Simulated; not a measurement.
# PbI2: other elements on the same sites

Computed with an electronic-structure code (DFT PBE, scalar-relativistic, plane waves, PAW, unless a step's input says otherwise).

### 1 Starting point

It takes space group P-3m1 (No. 164, trigonal). The conventional cell has a = 4.678 Å, b = 4.678 Å, c = 7.693 Å, α = 90.00°, β = 90.00°, γ = 120.00°. Around Pb (site symmetry -3m) lie 6 I at 3.28 Å. I (site symmetry 3m) has 3 Pb at 3.28 Å as nearest neighbours.

Coordinates:

```cif
data_structure
_symmetry_space_group_name_H-M 'P 1'
_symmetry_Int_Tables_number 1
_cell_length_a 4.6779
_cell_length_b 4.6779
_cell_length_c 7.6933
_cell_angle_alpha 90.000
_cell_angle_beta 90.000
_cell_angle_gamma 120.000
_cell_volume 145.80
loop_
_atom_site_label
_atom_site_type_symbol
_atom_site_fract_x
_atom_site_fract_y
_atom_site_fract_z
_atom_site_occupancy
Pb1 Pb 0.00000 0.00000 0.00000 1
I1 I 0.33333 0.66667 0.24122 1
I2 I 0.66667 0.33333 0.75878 1
```

This cell was relaxed beforehand with the same method: volume 48.60 Å³/atom, gap on the mesh 2.43 eV.

### 2 Pb → Si: the starting cell

The start of SiI2: fractional positions of relaxed PbI2, cell scaled by 0.943 to suit the new radii.

### 3 A first look on a coarse mesh (SiI2)

Contents of input.yaml:

```yaml
crystal:
  lattice:
    - [4.4135641305, 0.0, 0.0]
    - [-2.2067820652, 3.8222586582, 0.0]
    - [0.0, 0.0, 7.2585130625]
  atoms:
    - { symbol: Si, position: [0.0, 0.0, 0.0] }
    - { symbol: I, position: [0.3333333333, 0.6666666667, 0.2412177328] }
    - { symbol: I, position: [0.6666666667, 0.3333333333, 0.7587822672] }
basis:
  ecutwfc: 420
kpoints:
  mp_grid: { grid: [6, 6, 4] }
hamiltonian:
  xc: pbe
scf:
  occupations: { method: gaussian, width: 0.1 }
output:
  forces: true
  stress: true
  eigenvalues: true
```

On the command line:

```bash
$ dft run input.yaml --threads 1 --pin off --max-ram 1331MiB --backend cpu --events-out ev --progress --plain --runs-dir out
```

**Question.** How long does this run take on 1 thread of an Arm CPU, shared host, and how much memory does it need?

About 7.6 s, with a peak of 0.36 GiB.
